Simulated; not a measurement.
# Al16CuP16: the cost of one run

Program: an electronic-structure code. Level of theory: DFT PBEsol, scalar-relativistic, plane waves, PAW. These are calculated values, not measurements.

2 further runs of the same task are left out: 2 set aside as unsound or not needed.

### Step 1. Starting point

The structure is hexagonal, space group P6_3mc (No. 186). Conventional cell: a = 3.862 Å, b = 3.862 Å, c = 6.340 Å, α = 90.00°, β = 90.00°, γ = 120.00°. Al (site symmetry 3m) has 4 P at 2.37 to 2.38 Å as nearest neighbours. Around P (site symmetry 3m) lie 4 Al at 2.37 to 2.38 Å.

Structure file:

```cif
data_structure
_symmetry_space_group_name_H-M 'P6_3mc'
_symmetry_Int_Tables_number 186
_cell_length_a 3.8617
_cell_length_b 3.8617
_cell_length_c 6.3396
_cell_angle_alpha 90.000
_cell_angle_beta 90.000
_cell_angle_gamma 120.000
_cell_volume 81.87
loop_
_atom_site_label
_atom_site_type_symbol
_atom_site_symmetry_multiplicity
_atom_site_Wyckoff_symbol
_atom_site_fract_x
_atom_site_fract_y
_atom_site_fract_z
_atom_site_occupancy
Al1 Al 2 b 0.33333 0.66667 0.00009 1
P1 P 2 b 0.33333 0.66667 0.37491 1
```

It goes back to an entry of the Materials Project, which need not be the stable form.

This cell was relaxed beforehand with the same method: volume 20.47 Å³/atom, gap on the mesh 1.83 eV.

### Step 2. Relaxing the first end

The supercell's rows are 2 2 0; 0 -2 0; 0 0 -2 in vectors of the relaxed cell. Atom 33 is the Cu that will move.

File input.yaml:

```yaml
crystal:
  lattice:
    - [3.8616872883, 6.6886385864, 0.0]
    - [3.8616872884, -6.6886385864, 0.0]
    - [0.0, 0.0, -12.6792607023]
  atoms:
    - { symbol: Al, position: [0.1666666667, 0.3333333333, 0.4999565596] }
    - { symbol: Al, position: [0.1666666667, 0.3333333333, 0.9999565596] }
    - { symbol: Al, position: [0.1666666667, 0.8333333333, 0.4999565596] }
    - { symbol: Al, position: [0.1666666667, 0.8333333333, 0.9999565596] }
    - { symbol: Al, position: [0.6666666667, 0.3333333333, 0.4999565596] }
    - { symbol: Al, position: [0.6666666667, 0.3333333333, 0.9999565596] }
    - { symbol: Al, position: [0.6666666667, 0.8333333333, 0.4999565596] }
    - { symbol: Al, position: [0.6666666667, 0.8333333333, 0.9999565596] }
    - { symbol: Al, position: [0.3333333333, 0.6666666667, 0.2499565596] }
    - { symbol: Al, position: [0.3333333333, 0.6666666667, 0.7499565596] }
    - { symbol: Al, position: [0.3333333333, 0.1666666667, 0.2499565596] }
    - { symbol: Al, position: [0.3333333333, 0.1666666667, 0.7499565596] }
    - { symbol: Al, position: [0.8333333333, 0.6666666667, 0.2499565596] }
    - { symbol: Al, position: [0.8333333333, 0.6666666667, 0.7499565596] }
    - { symbol: Al, position: [0.8333333333, 0.1666666667, 0.2499565596] }
    - { symbol: Al, position: [0.8333333333, 0.1666666667, 0.7499565596] }
    - { symbol: P, position: [0.1666666667, 0.3333333333, 0.3125434404] }
    - { symbol: P, position: [0.1666666667, 0.3333333333, 0.8125434404] }
    - { symbol: P, position: [0.1666666667, 0.8333333333, 0.3125434404] }
    - { symbol: P, position: [0.1666666667, 0.8333333333, 0.8125434404] }
    - { symbol: P, position: [0.6666666667, 0.3333333333, 0.3125434404] }
    - { symbol: P, position: [0.6666666667, 0.3333333333, 0.8125434404] }
    - { symbol: P, position: [0.6666666667, 0.8333333333, 0.3125434404] }
    - { symbol: P, position: [0.6666666667, 0.8333333333, 0.8125434404] }
    - { symbol: P, position: [0.3333333333, 0.6666666667, 0.0625434404] }
    - { symbol: P, position: [0.3333333333, 0.6666666667, 0.5625434404] }
    - { symbol: P, position: [0.3333333333, 0.1666666667, 0.0625434404] }
    - { symbol: P, position: [0.3333333333, 0.1666666667, 0.5625434404] }
    - { symbol: P, position: [0.8333333333, 0.6666666667, 0.0625434404] }
    - { symbol: P, position: [0.8333333333, 0.6666666667, 0.5625434404] }
    - { symbol: P, position: [0.8333333333, 0.1666666667, 0.0625434404] }
    - { symbol: P, position: [0.8333333333, 0.1666666667, 0.5625434404] }
    - { symbol: Cu, position: [0.0043378814, -0.0036312599, 0.9190136852], spin: 1.0 }
basis:
  ecutwfc: 420
  xc_grid: 2
kpoints:
  mp_grid: { grid: [2, 2, 2], shift: [0.0, 0.0, 0.0] }
hamiltonian:
  xc: pbesol
scf:
  occupations: { method: gaussian, width: 0.02 }
output:
  forces: true
  stress: false
  eigenvalues: true
  populations: true
magnetization:
  spin_polarized: true
relax:
  adjacent_minimum: "off"
  f_tol: 0.02
  max_steps: 60
```

The run is started by

```
dft run input.yaml --threads 4 --pin off --max-ram 10240MiB --backend cpu --events-out ev --progress --plain --runs-dir out
```

Q: Estimate wall time and peak memory on 4 threads of AMD EPYC 9R45 (Zen 5), shared host.

About 53 s, with a peak of 2.4 GiB.
